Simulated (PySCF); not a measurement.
# C₃H₅Br: NMR shieldings, spin-spin couplings, relativistic core levels, part 2 of 2

PySCF 2.14.0. Atoms count from 0. Earlier steps stand in the parts before.

### 8 NMR shieldings: PBE0/pcJ-1 Br:dyall-v2z, spin-free

The job: settings as JSON, then the geometry in Å.

```
{"job": {"kind": "hnmr", "xc": "PBE0", "basis": {"default": "pcJ-1", "Br": "dyall-v2z"}, "rel": "sf"}, "charge": 0, "multiplicity": 1}
C      1.332492    -0.302612     0.395493
C      0.302406     0.195657    -0.285814
C     -1.142908    -0.001076     0.018754
Br     0.627422     1.273822    -1.819134
H      2.366646    -0.112385     0.104589
H      1.146026    -0.924362     1.276057
H     -1.643014     0.964880     0.189553
H     -1.261940    -0.625788     0.915860
H     -1.657095    -0.488954    -0.824375
```

Method: PBE0/pcJ-1 Br:dyall-v2z GIAO NMR shielding, spin-free X2C, Gaussian nuclei, gas phase.

Standard output:

```text
spin-free SCF
coarse grid: 35232 points
cycle   1  E = -2723.1991229408  dE =  1.936e-01  |g| = 3.722e-01  |ddm| = 2.465e+00
cycle   2  E = -2723.1880449790  dE =  1.108e-02  |g| = 3.918e-01  |ddm| = 5.049e-01
cycle   3  E = -2723.2211211840  dE = -3.308e-02  |g| = 1.185e-01  |ddm| = 3.319e-01
cycle   4  E = -2723.2241986090  dE = -3.077e-03  |g| = 4.620e-02  |ddm| = 1.279e-01
cycle   5  E = -2723.2247265450  dE = -5.279e-04  |g| = 7.065e-03  |ddm| = 4.100e-02
cycle   6  E = -2723.2247400336  dE = -1.349e-05  |g| = 2.847e-03  |ddm| = 1.154e-02
cycle   7  E = -2723.2247411209  dE = -1.087e-06  |g| = 3.603e-04  |ddm| = 2.407e-03
final grid: 73560 points
cycle   8  E = -2723.2248861296  dE = -5.835e-08  |g| = 6.893e-04  |ddm| = 8.432e-04
cycle   9  E = -2723.2248860724  dE =  5.720e-08  |g| = 6.438e-04  |ddm| = 7.972e-04
cycle  10  E = -2723.2248861509  dE = -7.849e-08  |g| = 2.576e-04  |ddm| = 6.720e-04
cycle  11  E = -2723.2248861657  dE = -1.489e-08  |g| = 9.513e-05  |ddm| = 2.328e-04
cycle  12  E = -2723.2248861676  dE = -1.833e-09  |g| = 6.421e-06  |ddm| = 7.314e-05
converged SCF energy = -2723.2248861676
check of the scalar solution
cycle   1  E = -2723.2248861676  dE = -2.723e+03  |FDS-SDF| = 6.421e-06
cycle   2  E = -2723.2248861676  dE =  7.731e-12  |FDS-SDF| = 7.476e-06
converged, E = -2723.2248861676

Field gradients (au) and densities at the nuclei (bohr^-3)
atom        Vxx        Vyy        Vzz        centre      nuclear mean
  0 C     -0.0695    -0.1356     0.2050        125.882        125.880
  1 C      0.0843     0.2900    -0.3743        125.954        125.952
  2 C     -0.0451    -0.0554     0.1005        125.721        125.719
  3 Br    -3.5882    -4.2459     7.8341      40813.853      40754.100
  4 H     -0.1390    -0.1614     0.3004          0.469          0.469
  5 H     -0.1368    -0.1610     0.2978          0.468          0.468
  6 H     -0.1340    -0.1465     0.2805          0.469          0.469
  7 H     -0.1342    -0.1498     0.2840          0.471          0.471
  8 H     -0.1337    -0.1462     0.2799          0.469          0.469
without picture change
  3 Br                           8.1013                     66241.231

Core orbital energies (eV)
atom   shell        mean    spread
  3 Br 1s       -13364.733   0.000
  3 Br 2s        -1753.920   0.000
  3 Br 3s         -246.907   0.000
  3 Br 4s          -22.245   0.000
  3 Br 2p        -1545.676   0.103
  3 Br 3p         -180.527   0.352
  3 Br 3d          -70.616   0.386

Shielding tensors (ppm)
atom      isotropic    diamagn.    paramagn.     s11        s22        s33       span
  0 C        59.35      253.01     -193.66     -48.22      92.33     133.93     182.15
  1 C        27.34      253.55     -226.21     -78.87      53.13     107.78     186.65
  2 C       153.86      245.77      -91.91     131.70     142.43     187.46      55.75
  3 Br     1971.75     3137.40    -1165.65    1440.34    1551.58    2923.34    1483.00
  4 H        25.84       29.32       -3.48      22.40      23.25      31.85       9.45
  5 H        25.76       30.12       -4.36      22.39      24.49      30.40       8.01
  6 H        29.21       28.27        0.94      25.14      28.09      34.41       9.27
  7 H        29.36       29.39       -0.02      25.13      27.48      35.48      10.35
  8 H        29.19       28.25        0.94      25.15      28.03      34.41       9.26
```

Run time: 19 s. Hardware: 1 thread of Intel Xeon 6975P-C, shared host; peak memory 1 GiB.

### 9 NMR shieldings: PBE0/pcJ-1 Br:dyall-v2z, spin-free

Settings changed since step 8:

```diff
@@ -1,2 +1,2 @@
-{"job": {"kind": "hnmr", "xc": "PBE0", "basis": {"default": "pcJ-1", "Br": "dyall-v2z"}, "rel": "sf"}, "charge": 0, "multiplicity": 1}
+{"job": {"kind": "hnmr", "xc": "PBE0", "basis": {"default": "pcJ-1", "Br": "dyall-v2z"}, "rel": "sf", "two": true}, "charge": 0, "multiplicity": 1}
 C      1.332492    -0.302612     0.395493
```

Level: PBE0/pcJ-1 Br:dyall-v2z GIAO NMR shielding, X2C without spin-orbit coupling but with the spin-dependent field terms, Gaussian nuclei, gas phase.

Standard output:

```text
spin-free SCF
coarse grid: 35232 points
cycle   1  E = -2723.1991229408  dE =  1.936e-01  |g| = 3.722e-01  |ddm| = 2.465e+00
cycle   2  E = -2723.1880449790  dE =  1.108e-02  |g| = 3.918e-01  |ddm| = 5.049e-01
cycle   3  E = -2723.2211211840  dE = -3.308e-02  |g| = 1.185e-01  |ddm| = 3.319e-01
cycle   4  E = -2723.2241986090  dE = -3.077e-03  |g| = 4.620e-02  |ddm| = 1.279e-01
cycle   5  E = -2723.2247265450  dE = -5.279e-04  |g| = 7.065e-03  |ddm| = 4.100e-02
cycle   6  E = -2723.2247400336  dE = -1.349e-05  |g| = 2.847e-03  |ddm| = 1.154e-02
cycle   7  E = -2723.2247411209  dE = -1.087e-06  |g| = 3.603e-04  |ddm| = 2.407e-03
final grid: 73560 points
cycle   8  E = -2723.2248861296  dE = -5.835e-08  |g| = 6.893e-04  |ddm| = 8.432e-04
cycle   9  E = -2723.2248860724  dE =  5.720e-08  |g| = 6.438e-04  |ddm| = 7.972e-04
cycle  10  E = -2723.2248861509  dE = -7.849e-08  |g| = 2.576e-04  |ddm| = 6.720e-04
cycle  11  E = -2723.2248861657  dE = -1.489e-08  |g| = 9.513e-05  |ddm| = 2.328e-04
cycle  12  E = -2723.2248861676  dE = -1.833e-09  |g| = 6.421e-06  |ddm| = 7.314e-05
converged SCF energy = -2723.2248861676
two-component SCF
cycle   1  E = -2723.2248861673  dE = -2.723e+03  |FDS-SDF| = 6.421e-06
cycle   2  E = -2723.2248861673  dE =  9.095e-13  |FDS-SDF| = 7.476e-06
converged, E = -2723.2248861673

Field gradients (au) and densities at the nuclei (bohr^-3)
atom        Vxx        Vyy        Vzz        centre      nuclear mean
  0 C     -0.0695    -0.1356     0.2050        125.882        125.880
  1 C      0.0843     0.2900    -0.3743        125.954        125.952
  2 C     -0.0451    -0.0554     0.1005        125.721        125.719
  3 Br    -3.5882    -4.2459     7.8341      40813.853      40754.100
  4 H     -0.1390    -0.1614     0.3004          0.469          0.469
  5 H     -0.1368    -0.1610     0.2978          0.468          0.468
  6 H     -0.1340    -0.1465     0.2805          0.469          0.469
  7 H     -0.1342    -0.1498     0.2840          0.471          0.471
  8 H     -0.1337    -0.1462     0.2799          0.469          0.469
without picture change
  3 Br                           8.1013                     66241.231

Core orbital energies (eV)
atom   shell        mean    spread
  3 Br 1s       -13364.733   0.000
  3 Br 2s        -1753.920   0.000
  3 Br 3s         -246.907   0.000
  3 Br 4s          -22.245   0.000
  3 Br 2p1/2     -1545.743   0.000
  3 Br 2p3/2     -1545.643   0.005
  3 Br 3p1/2      -180.758   0.000
  3 Br 3p3/2      -180.411   0.011
  3 Br 3d3/2       -70.763   0.099
  3 Br 3d5/2       -70.519   0.279

Shielding tensors (ppm)
atom      isotropic    diamagn.    paramagn.     s11        s22        s33       span
  0 C        60.47      252.12     -191.66     -47.11      93.52     134.99     182.10
  1 C        28.52      252.65     -224.13     -77.75      54.33     108.98     186.72
  2 C       155.00      244.88      -89.88     132.81     143.55     188.63      55.83
  3 Br     2234.96     2984.73     -749.78    1703.81    1814.94    3186.12    1482.31
  4 H        25.83       29.31       -3.48      22.40      23.24      31.85       9.46
  5 H        25.76       30.12       -4.36      22.39      24.48      30.40       8.01
  6 H        29.21       28.26        0.94      25.13      28.08      34.41       9.28
  7 H        29.36       29.38       -0.02      25.12      27.47      35.48      10.35
  8 H        29.19       28.25        0.94      25.14      28.03      34.40       9.26
```

Wall time 39 s (1 thread of Intel Xeon 6975P-C, shared host); peak memory 1.2 GiB.

### 10 Spin-spin couplings: PBE0/pcJ-1 Br:dyall-v2z, spin-free

Settings changed since step 9:

```diff
@@ -1,2 +1,2 @@
-{"job": {"kind": "hnmr", "xc": "PBE0", "basis": {"default": "pcJ-1", "Br": "dyall-v2z"}, "rel": "sf", "two": true}, "charge": 0, "multiplicity": 1}
+{"job": {"kind": "hj", "xc": "PBE0", "basis": {"default": "pcJ-1", "Br": "dyall-v2z"}, "rel": "sf", "atoms": [3]}, "charge": 0, "multiplicity": 1}
 C      1.332492    -0.302612     0.395493
```

Level: PBE0/pcJ-1 Br:dyall-v2z indirect spin-spin coupling, X2C without spin-orbit coupling, Gaussian nuclei, gas phase.

Standard output:

```text
spin-free SCF
coarse grid: 35232 points
cycle   1  E = -2723.1991229408  dE =  1.936e-01  |g| = 3.722e-01  |ddm| = 2.465e+00
cycle   2  E = -2723.1880449790  dE =  1.108e-02  |g| = 3.918e-01  |ddm| = 5.049e-01
cycle   3  E = -2723.2211211840  dE = -3.308e-02  |g| = 1.185e-01  |ddm| = 3.319e-01
cycle   4  E = -2723.2241986090  dE = -3.077e-03  |g| = 4.620e-02  |ddm| = 1.279e-01
cycle   5  E = -2723.2247265450  dE = -5.279e-04  |g| = 7.065e-03  |ddm| = 4.100e-02
cycle   6  E = -2723.2247400336  dE = -1.349e-05  |g| = 2.847e-03  |ddm| = 1.154e-02
cycle   7  E = -2723.2247411209  dE = -1.087e-06  |g| = 3.603e-04  |ddm| = 2.407e-03
final grid: 73560 points
cycle   8  E = -2723.2248861296  dE = -5.835e-08  |g| = 6.893e-04  |ddm| = 8.432e-04
cycle   9  E = -2723.2248860724  dE =  5.720e-08  |g| = 6.438e-04  |ddm| = 7.972e-04
cycle  10  E = -2723.2248861509  dE = -7.849e-08  |g| = 2.576e-04  |ddm| = 6.720e-04
cycle  11  E = -2723.2248861657  dE = -1.489e-08  |g| = 9.513e-05  |ddm| = 2.328e-04
cycle  12  E = -2723.2248861676  dE = -1.833e-09  |g| = 6.421e-06  |ddm| = 7.314e-05
converged SCF energy = -2723.2248861676
two-component SCF
cycle   1  E = -2723.2248861673  dE = -2.723e+03  |FDS-SDF| = 6.421e-06
cycle   2  E = -2723.2248861673  dE =  9.095e-13  |FDS-SDF| = 7.476e-06
converged, E = -2723.2248861673

Indirect spin-spin couplings
  i        j     bonds      J/Hz   K/1e19 T2/J   anisotropy/Hz
  3  79Br   0  13C    2        5.05        6.65       -64.4
  3  79Br   1  13C    1     -176.88     -232.88       177.1
  3  79Br   2  13C    2        7.66       10.08        42.6
  3  79Br   4   1H    3        6.42        2.13        29.4
  3  79Br   5   1H    3       17.16        5.68        63.2
  3  79Br   6   1H    3        0.84        0.28        12.2
  3  79Br   7   1H    3       20.58        6.82        43.4
  3  79Br   8   1H    3        0.69        0.23        12.1
```

Run time: 33 s. Hardware: 1 thread of Intel Xeon 6975P-C, shared host; peak memory 0.81 GiB.

### 11 Relativistic core levels: PBE0/pcJ-1 Br:dyall-v2z, spin-free

Settings changed since step 10:

```diff
@@ -1,2 +1,2 @@
-{"job": {"kind": "hj", "xc": "PBE0", "basis": {"default": "pcJ-1", "Br": "dyall-v2z"}, "rel": "sf", "atoms": [3]}, "charge": 0, "multiplicity": 1}
+{"job": {"kind": "hxps", "xc": "PBE0", "basis": {"default": "pcJ-1", "Br": "dyall-v2z"}, "rel": "sf", "holes": [[3, "3d"]]}, "charge": 0, "multiplicity": 1}
 C      1.332492    -0.302612     0.395493
```

With the program's defaults for keys left out, this is: PBE0/pcJ-1 Br:dyall-v2z core ionisation, delta-SCF with one localised hole, spin-free X2C, Gaussian nuclei, gas phase.

Standard output:

```text
spin-free SCF
coarse grid: 35232 points
cycle   1  E = -2723.1991229408  dE =  1.936e-01  |g| = 3.722e-01  |ddm| = 2.465e+00
cycle   2  E = -2723.1880449790  dE =  1.108e-02  |g| = 3.918e-01  |ddm| = 5.049e-01
cycle   3  E = -2723.2211211840  dE = -3.308e-02  |g| = 1.185e-01  |ddm| = 3.319e-01
cycle   4  E = -2723.2241986090  dE = -3.077e-03  |g| = 4.620e-02  |ddm| = 1.279e-01
cycle   5  E = -2723.2247265450  dE = -5.279e-04  |g| = 7.065e-03  |ddm| = 4.100e-02
cycle   6  E = -2723.2247400336  dE = -1.349e-05  |g| = 2.847e-03  |ddm| = 1.154e-02
cycle   7  E = -2723.2247411209  dE = -1.087e-06  |g| = 3.603e-04  |ddm| = 2.407e-03
final grid: 73560 points
cycle   8  E = -2723.2248861296  dE = -5.835e-08  |g| = 6.893e-04  |ddm| = 8.432e-04
cycle   9  E = -2723.2248860724  dE =  5.720e-08  |g| = 6.438e-04  |ddm| = 7.972e-04
cycle  10  E = -2723.2248861509  dE = -7.849e-08  |g| = 2.576e-04  |ddm| = 6.720e-04
cycle  11  E = -2723.2248861657  dE = -1.489e-08  |g| = 9.513e-05  |ddm| = 2.328e-04
cycle  12  E = -2723.2248861676  dE = -1.833e-09  |g| = 6.421e-06  |ddm| = 7.314e-05
converged SCF energy = -2723.2248861676
two-component SCF
cycle   1  E = -2723.2248861673  dE = -2.723e+03  |FDS-SDF| = 6.421e-06
cycle   2  E = -2723.2248861673  dE =  9.095e-13  |FDS-SDF| = 7.476e-06
converged, E = -2723.2248861673

Field gradients (au) and densities at the nuclei (bohr^-3)
atom        Vxx        Vyy        Vzz        centre      nuclear mean
  0 C     -0.0695    -0.1356     0.2050        125.882        125.880
  1 C      0.0843     0.2900    -0.3743        125.954        125.952
  2 C     -0.0451    -0.0554     0.1005        125.721        125.719
  3 Br    -3.5882    -4.2459     7.8341      40813.853      40754.100
  4 H     -0.1390    -0.1614     0.3004          0.469          0.469
  5 H     -0.1368    -0.1610     0.2978          0.468          0.468
  6 H     -0.1340    -0.1465     0.2805          0.469          0.469
  7 H     -0.1342    -0.1498     0.2840          0.471          0.471
  8 H     -0.1337    -0.1462     0.2799          0.469          0.469
without picture change
  3 Br                           8.1013                     66241.231

Core orbital energies (eV)
atom   shell        mean    spread
  3 Br 1s       -13364.733   0.000
  3 Br 2s        -1753.920   0.000
  3 Br 3s         -246.907   0.000
  3 Br 4s          -22.245   0.000
  3 Br 2p1/2     -1545.743   0.000
  3 Br 2p3/2     -1545.643   0.005
  3 Br 3p1/2      -180.758   0.000
  3 Br 3p3/2      -180.411   0.011
  3 Br 3d3/2       -70.763   0.099
  3 Br 3d5/2       -70.519   0.279

hole in 3d5/2 of atom 3
cycle   1  E = -2720.0638970484  dE = -2.720e+03  |FDS-SDF| = 2.211e+00
cycle   2  E = -2720.1777069020  dE = -1.138e-01  |FDS-SDF| = 2.193e+00
cycle   3  E = -2720.4262795169  dE = -2.486e-01  |FDS-SDF| = 1.416e-01
cycle   4  E = -2720.4277097163  dE = -1.430e-03  |FDS-SDF| = 8.161e-02
cycle   5  E = -2720.4292296672  dE = -1.520e-03  |FDS-SDF| = 1.616e-02
cycle   6  E = -2720.4292884707  dE = -5.880e-05  |FDS-SDF| = 5.516e-03
cycle   7  E = -2720.4292962750  dE = -7.804e-06  |FDS-SDF| = 8.885e-04
cycle   8  E = -2720.4292965861  dE = -3.112e-07  |FDS-SDF| = 2.379e-04
cycle   9  E = -2720.4292966234  dE = -3.734e-08  |FDS-SDF| = 1.314e-04
converged, E = -2720.4292966234

Core binding energies (eV)
atom   line    delta-SCF   -orbital   splitting
  3 Br 3d         75.983      70.62         -
```

It took 23 s on 1 thread of Intel Xeon 6975P-C, shared host; peak memory 0.99 GiB.

### 12 Relativistic core levels: PBE0/pcJ-1 Br:dyall-v2z, non-relativistic

Settings changed since step 11:

```diff
@@ -1,2 +1,2 @@
-{"job": {"kind": "hxps", "xc": "PBE0", "basis": {"default": "pcJ-1", "Br": "dyall-v2z"}, "rel": "sf", "holes": [[3, "3d"]]}, "charge": 0, "multiplicity": 1}
+{"job": {"kind": "hxps", "xc": "PBE0", "basis": {"default": "pcJ-1", "Br": "dyall-v2z"}, "rel": "nr", "holes": [[3, "3d"]]}, "charge": 0, "multiplicity": 1}
 C      1.332492    -0.302612     0.395493
```

Method: PBE0/pcJ-1 Br:dyall-v2z core ionisation, delta-SCF with one localised hole, non-relativistic, Gaussian nuclei, gas phase.

Standard output:

```text
non-relativistic SCF
coarse grid: 35232 points
cycle   1  E = -2690.9823379716  dE = -2.112e+01  |g| = 2.227e+00  |ddm| = 2.539e+00
cycle   2  E = -2690.9751803818  dE =  7.158e-03  |g| = 9.461e-01  |ddm| = 5.313e-01
cycle   3  E = -2690.9955528245  dE = -2.037e-02  |g| = 5.181e-01  |ddm| = 5.923e-01
cycle   4  E = -2691.0269172571  dE = -3.136e-02  |g| = 1.632e-01  |ddm| = 4.081e-01
cycle   5  E = -2691.0334627246  dE = -6.545e-03  |g| = 2.402e-02  |ddm| = 1.321e-01
cycle   6  E = -2691.0335616438  dE = -9.892e-05  |g| = 7.249e-03  |ddm| = 2.804e-02
cycle   7  E = -2691.0335764598  dE = -1.482e-05  |g| = 1.506e-03  |ddm| = 9.464e-03
cycle   8  E = -2691.0335769710  dE = -5.112e-07  |g| = 2.021e-04  |ddm| = 1.528e-03
final grid: 73560 points
cycle   9  E = -2691.0335722905  dE = -1.280e-08  |g| = 1.928e-04  |ddm| = 7.820e-04
cycle  10  E = -2691.0335722864  dE =  4.113e-09  |g| = 2.385e-04  |ddm| = 3.553e-04
cycle  11  E = -2691.0335722994  dE = -1.301e-08  |g| = 3.788e-05  |ddm| = 1.860e-04
cycle  12  E = -2691.0335722997  dE = -3.165e-10  |g| = 1.113e-05  |ddm| = 3.680e-05
converged SCF energy = -2691.0335722997
two-component SCF
cycle   1  E = -2691.0335722997  dE = -2.691e+03  |FDS-SDF| = 1.113e-05
cycle   2  E = -2691.0335722996  dE =  2.683e-11  |FDS-SDF| = 1.593e-05
converged, E = -2691.0335722996

Field gradients (au) and densities at the nuclei (bohr^-3)
atom        Vxx        Vyy        Vzz        centre      nuclear mean
  0 C     -0.0711    -0.1362     0.2074        125.311        125.308
  1 C      0.0836     0.2899    -0.3735        125.378        125.375
  2 C     -0.0450    -0.0557     0.1007        125.149        125.147
  3 Br    -3.3593    -3.9814     7.3407      29275.532      29251.704
  4 H     -0.1390    -0.1613     0.3004          0.469          0.469
  5 H     -0.1369    -0.1610     0.2979          0.468          0.468
  6 H     -0.1340    -0.1466     0.2806          0.469          0.469
  7 H     -0.1342    -0.1499     0.2841          0.471          0.471
  8 H     -0.1337    -0.1463     0.2800          0.469          0.469

Core orbital energies (eV)
atom   shell        mean    spread
  3 Br 1s       -13148.215   0.000
  3 Br 2s        -1703.715   0.000
  3 Br 3s         -238.539   0.000
  3 Br 4s          -21.600   0.000
  3 Br 2p1/2     -1534.240   0.000
  3 Br 2p3/2     -1534.140   0.005
  3 Br 3p1/2      -179.000   0.000
  3 Br 3p3/2      -178.657   0.011
  3 Br 3d3/2       -72.437   0.096
  3 Br 3d5/2       -72.199   0.273

hole in 3d5/2 of atom 3
cycle   1  E = -2687.8089799973  dE = -2.688e+03  |FDS-SDF| = 2.214e+00
cycle   2  E = -2687.9265193700  dE = -1.175e-01  |FDS-SDF| = 2.170e+00
cycle   3  E = -2688.1712667815  dE = -2.447e-01  |FDS-SDF| = 1.393e-01
cycle   4  E = -2688.1725919063  dE = -1.325e-03  |FDS-SDF| = 8.316e-02
cycle   5  E = -2688.1741774781  dE = -1.586e-03  |FDS-SDF| = 1.585e-02
cycle   6  E = -2688.1742339319  dE = -5.645e-05  |FDS-SDF| = 5.510e-03
cycle   7  E = -2688.1742417179  dE = -7.786e-06  |FDS-SDF| = 8.678e-04
cycle   8  E = -2688.1742420144  dE = -2.965e-07  |FDS-SDF| = 2.346e-04
cycle   9  E = -2688.1742420495  dE = -3.512e-08  |FDS-SDF| = 1.295e-04
converged, E = -2688.1742420495

Core binding energies (eV)
atom   line    delta-SCF   -orbital   splitting
  3 Br 3d          77.72      72.29         -
```

It took 22 s on 1 thread of Intel Xeon 6975P-C, shared host; peak memory 0.87 GiB.

### 13 Shieldings side by side

| run | Br3 | C1 | C0 | C2 | H5 | H7 | H4 | time |
| --- | --- | --- | --- | --- | --- | --- | --- | --- |
| step 3, PBE0/pcJ-1 Br:dyall-v2z, spin–orbit | 2292.9 | 43.8 | 59.6 | 154.1 | 25.4 | 29.2 | 25.6 | 55 s |
| step 6, PBE0/pcJ-1 Br:dyall-v2z, non-relativistic | 1990.2 | 29.2 | 58.7 | 153.8 | 25.8 | 29.4 | 25.8 | 18 s |
| step 8, PBE0/pcJ-1 Br:dyall-v2z, spin-free | 1971.8 | 27.3 | 59.3 | 153.9 | 25.8 | 29.4 | 25.8 | 19 s |
| step 9, PBE0/pcJ-1 Br:dyall-v2z, spin-free with spin-dependent field terms | 2235.0 | 28.5 | 60.5 | 155.0 | 25.8 | 29.4 | 25.8 | 39 s |

### 14 Results

The summary covers parts 1 to 2.

```
                                                                               quantity                                       value
                                                                            point group                                          Cs
                                                   rotational constants (main isotopes)                        9.27, 3.15, 2.38 GHz
          energy from spin-orbit coupling (step 3, PBE0/pcJ-1 Br:dyall-v2z, spin–orbit)                                  -0.0780 Eh
                               shieldings (step 3, PBE0/pcJ-1 Br:dyall-v2z, spin–orbit)  C0 59.6, C1 43.8, C2 154.1, Br3 2292.9 ppm
          energy from spin-orbit coupling (step 4, PBE0/pcJ-1 Br:dyall-v2z, spin–orbit)                                  -0.0780 Eh
                 largest reduced coupling (step 4, PBE0/pcJ-1 Br:dyall-v2z, spin–orbit)   Br3–C1: J = -161.4 Hz, K = -212·10¹⁹ T²/J
                 Br3 3d5/2 binding energy (step 5, PBE0/pcJ-1 Br:dyall-v2z, spin–orbit)                      75.9 eV, 3d3/2 76.9 eV
          energy from spin-orbit coupling (step 5, PBE0/pcJ-1 Br:dyall-v2z, spin–orbit)                                  -0.0780 Eh
                         shieldings (step 6, PBE0/pcJ-1 Br:dyall-v2z, non-relativistic)  C0 58.7, C1 29.2, C2 153.8, Br3 1990.2 ppm
           largest reduced coupling (step 7, PBE0/pcJ-1 Br:dyall-v2z, non-relativistic)   Br3–C1: J = -151.2 Hz, K = -199·10¹⁹ T²/J
                                shieldings (step 8, PBE0/pcJ-1 Br:dyall-v2z, spin-free)  C0 59.3, C1 27.3, C2 153.9, Br3 1971.8 ppm
shieldings (step 9, PBE0/pcJ-1 Br:dyall-v2z, spin-free with spin-dependent field terms)  C0 60.5, C1 28.5, C2 155.0, Br3 2235.0 ppm
                 largest reduced coupling (step 10, PBE0/pcJ-1 Br:dyall-v2z, spin-free)   Br3–C1: J = -176.9 Hz, K = -233·10¹⁹ T²/J
                    Br3 3d binding energy (step 11, PBE0/pcJ-1 Br:dyall-v2z, spin-free)                                     76.0 eV
             Br3 3d binding energy (step 12, PBE0/pcJ-1 Br:dyall-v2z, non-relativistic)                                     77.7 eV
```

**Reading.** Over 7 steps the energy fell by 0.126 eV; of the close pairs, C2–H8 changed most, 1.056 to 1.101 Å. In step 3, Br3 has the widest tensor, 1320 ppm. Br3 moves most between the runs, by 321 ppm; the labels say what changes from run to run.
